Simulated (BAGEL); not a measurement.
**B3LYP/6-31G(d) (density fitting with qzvpp-jkfit, spherical functions) run of GeHClF2 (SMILES [F][GeH]([F])[Cl])**

What is the energy change on altering one bond length of GeHClF2 at B3LYP/6-31G* (density fitting with qzvpp-jkfit, spherical functions)? 

The calculation is run with BAGEL 1.2.2.

3 further runs of the same task are left out: 3 that didn't finish.

## Step 1: Starting point

GeHClF2 has 5 atoms, charge 0, and is taken as a singlet. SMILES: `[F][GeH]([F])[Cl]`. The shape is that of a PBE0-D4/def2-TZVP optimisation.

Bond lengths: F1–Ge2 1.713 Å, Ge2–F3 1.713 Å, Ge2–Cl4 2.109 Å, Ge2–H5 1.520 Å. Angles: F1–Ge2–F3 105.2°, F1–Ge2–Cl4 107.8°, F3–Ge2–Cl4 107.8°, F1–Ge2–H5 110.6°, F3–Ge2–H5 110.6°, Cl4–Ge2–H5 114.3°.

## Step 2: A single-point energy at B3LYP/6-31G(d) (density fitting with qzvpp-jkfit, spherical functions)

The input, input.json:

```json
{ "bagel": [

{
  "title": "molecule",
  "basis": "6-31gs.json",
  "df_basis": "qzvpp-jkfit",
  "angstrom": true,
  "geometry": [
    { "atom": "F", "xyz": [       1.537600,       0.699700,      -0.229900 ] },
    { "atom": "Ge", "xyz": [       0.016700,      -0.011800,       0.110900 ] },
    { "atom": "F", "xyz": [      -1.125600,       1.248800,      -0.092800 ] },
    { "atom": "Cl", "xyz": [      -0.360000,      -1.470300,      -1.365500 ] },
    { "atom": "H", "xyz": [      -0.018800,      -0.539900,       1.536000 ] }
  ]
},

{
  "title": "ks",
  "xc_func": "b3lyp"
},

{
  "title": "print",
  "file": "orbitals.molden",
  "orbitals": true
}

]}
```

The basis set 6-31G* is read from a file made from the Basis Set Exchange's data (not shown).

On the command line:

```bash
$ BAGEL_NUM_THREADS=1 BAGEL input.json > input.out
```

The program printed:

```text
* using 1 threads per process

  ===============================================================
  ===============================================================

  *** Geometry ***

  { "atom" : "F", "xyz" : [      2.905643,      1.322241,     -0.434448 ] },
  { "atom" : "Ge", "xyz" : [      0.031558,     -0.022299,      0.209571 ] },
  { "atom" : "F", "xyz" : [     -2.127076,      2.359890,     -0.175367 ] },
  { "atom" : "Cl", "xyz" : [     -0.680301,     -2.778464,     -2.580421 ] },
  { "atom" : "H", "xyz" : [     -0.035527,     -1.020263,      2.902619 ] },

  Number of auxiliary basis functions:      566

  Since a DF basis is specified, we compute 2- and 3-index integrals:
    o Being stored without compression. Storage requirement is 0.029 GB

  Number of basis functions:       80
  Number of electrons      :       68

    * METHOD: MOLECULE                             0.36

  *** Kohn-Sham DFT ***

    * Removing 8165 points whose weight is below 1.00e-10
    * Grid points: 66365

  === Nuclear Repulsion ===
   400.0452952271

       - DIIS with orbital gradients will be used.

  === KS iteration (b3lyp / 6-31gs.json) ===
      0      -2640.53392566          0.14000322           0.36
      1      -2459.33738654          0.22825293           0.32
      2      -2613.76473441          0.14209819           0.36
      3      -2728.56819504          0.09723282           0.34
      4      -2665.13221302          0.17762017           0.30
      5      -2680.08044708          0.29360731           0.36
      6      -2677.20255432          0.28024371           0.36
      7      -2674.70861905          0.26625574           0.30
      8      -2702.33314807          0.19061476           0.36
      9      -2716.32321496          0.16995498           0.36
     10      -2734.84233135          0.06426357           0.32
     11      -2730.12643718          0.06526275           0.36
     12      -2736.89796418          0.02107996           0.36
     13      -2737.30180286          0.00846334           0.32
     14      -2737.32649477          0.00558944           0.36
     15      -2737.33937694          0.00137571           0.36
     16      -2737.34035489          0.00028565           0.33
     17      -2737.34040704          0.00011806           0.34
     18      -2737.34041232          0.00006365           0.36
     19      -2737.34041404          0.00001768           0.34
     20      -2737.34041416          0.00000387           0.32
     21      -2737.34041416          0.00000231           0.36
     22      -2737.34041417          0.00000065           0.28
     23      -2737.34041417          0.00000017           0.34
     24      -2737.34041417          0.00000010           0.36
     25      -2737.34041417          0.00000005           0.34
     26      -2737.34041417          0.00000002           0.30
     27      -2737.34041417          0.00000000           0.36
    * SCF iteration converged.

    * Permanent dipole moment:
           (    0.061740,     0.471840,    -0.691516) a.u.

    * METHOD: KS                                   9.74

    * METHOD: PRINT                                0.01

  ===============================================================
```

Run time: 11 s. Hardware: 1 thread of Arm Neoverse V2, shared host; peak memory 0.32 GiB.

## Step 3: The distorted shape

The input, job.json:

```json
{ "bagel": [

{
  "title": "molecule",
  "basis": "6-31gs.json",
  "df_basis": "qzvpp-jkfit",
  "angstrom": true,
  "geometry": [
    { "atom": "F", "xyz": [       2.298049,       1.055450,      -0.400300 ] },
    { "atom": "Ge", "xyz": [       0.016700,      -0.011800,       0.110900 ] },
    { "atom": "F", "xyz": [      -1.125600,       1.248800,      -0.092800 ] },
    { "atom": "Cl", "xyz": [      -0.360000,      -1.470300,      -1.365500 ] },
    { "atom": "H", "xyz": [      -0.018800,      -0.539900,       1.536000 ] }
  ]
},

{ "title": "ks", "xc_func": "b3lyp" },

{ "title": "print", "file": "orbitals.molden", "orbitals": true }

]}
```

The basis set 6-31G* is read from a file made from the Basis Set Exchange's data (not shown).

On the command line:

```bash
$ BAGEL_NUM_THREADS=1 BAGEL job.json > job.out
```

The program printed:

```text
* using 1 threads per process

  ===============================================================
  ===============================================================

  *** Geometry ***

  { "atom" : "F", "xyz" : [      4.342683,      1.994511,     -0.756457 ] },
  { "atom" : "Ge", "xyz" : [      0.031558,     -0.022299,      0.209571 ] },
  { "atom" : "F", "xyz" : [     -2.127076,      2.359890,     -0.175367 ] },
  { "atom" : "Cl", "xyz" : [     -0.680301,     -2.778464,     -2.580421 ] },
  { "atom" : "H", "xyz" : [     -0.035527,     -1.020263,      2.902619 ] },

  Number of auxiliary basis functions:      566

  Since a DF basis is specified, we compute 2- and 3-index integrals:
    o Being stored without compression. Storage requirement is 0.029 GB

  Number of basis functions:       80
  Number of electrons      :       68

    * METHOD: MOLECULE                             0.36

  *** Kohn-Sham DFT ***

    * Removing 7405 points whose weight is below 1.00e-10
    * Grid points: 67125

  === Nuclear Repulsion ===
   361.9277387246

       - DIIS with orbital gradients will be used.

  === KS iteration (b3lyp / 6-31gs.json) ===
      0      -2627.56078394          0.13095573           0.37
      1      -2351.40427337          0.19156709           0.31
      2      -2626.04054888          0.12696103           0.36
      3      -2733.14310618          0.07554193           0.36
      4      -2735.12613203          0.04811429           0.30
      5      -2726.04777153          0.07219560           0.36
      6      -2736.90429917          0.02364906           0.36
      7      -2737.01508115          0.02230890           0.32
      8      -2737.08259445          0.01187943           0.36
      9      -2737.19433420          0.00626709           0.36
     10      -2737.19125749          0.00727002           0.32
     11      -2737.22093249          0.00121189           0.36
     12      -2737.22124140          0.00088928           0.36
     13      -2737.22172578          0.00014781           0.33
     14      -2737.22173719          0.00005791           0.35
     15      -2737.22173883          0.00002217           0.36
     16      -2737.22173911          0.00000509           0.34
     17      -2737.22173911          0.00000667           0.33
     18      -2737.22173913          0.00000070           0.36
     19      -2737.22173913          0.00000009           0.35
     20      -2737.22173913          0.00000003           0.31
     21      -2737.22173913          0.00000003           0.36
     22      -2737.22173913          0.00000001           0.36
     23      -2737.22173913          0.00000000           0.31
    * SCF iteration converged.

    * Permanent dipole moment:
           (    1.108428,     1.039979,    -0.816222) a.u.

    * METHOD: KS                                   8.47

    * METHOD: PRINT                                0.01

  ===============================================================
```

It took 9 s on 1 thread of Arm Neoverse V2, shared host; peak memory 0.32 GiB.

## Step 4: Outcome

Level: B3LYP/6-31G* (density fitting with qzvpp-jkfit, spherical functions).

| quantity | value |
| --- | --- |
| first shape: total energy | -2737.34041 Eh |
| first shape: dipole moment | 2.13 D |
| first shape: HOMO energy | -9.55 eV |
| first shape: LUMO energy | -0.96 eV |
| first shape: HOMO–LUMO gap | 8.58 eV |
| distorted shape: total energy | -2737.22174 Eh |
| distorted shape: dipole moment | 4.39 D |
| distorted shape: HOMO energy | -8.13 eV |
| distorted shape: LUMO energy | -4.09 eV |
| distorted shape: HOMO–LUMO gap | 4.04 eV |
| energy change with the F1–Ge2 bond stretched from 1.713 to 2.570 Å | 3.229 eV |

With the F1–Ge2 bond stretched from 1.713 to 2.570 Å the energy rises by 3.23 eV (312 kJ/mol). The first shape isn't relaxed at this level, so the change isn't measured from a minimum.
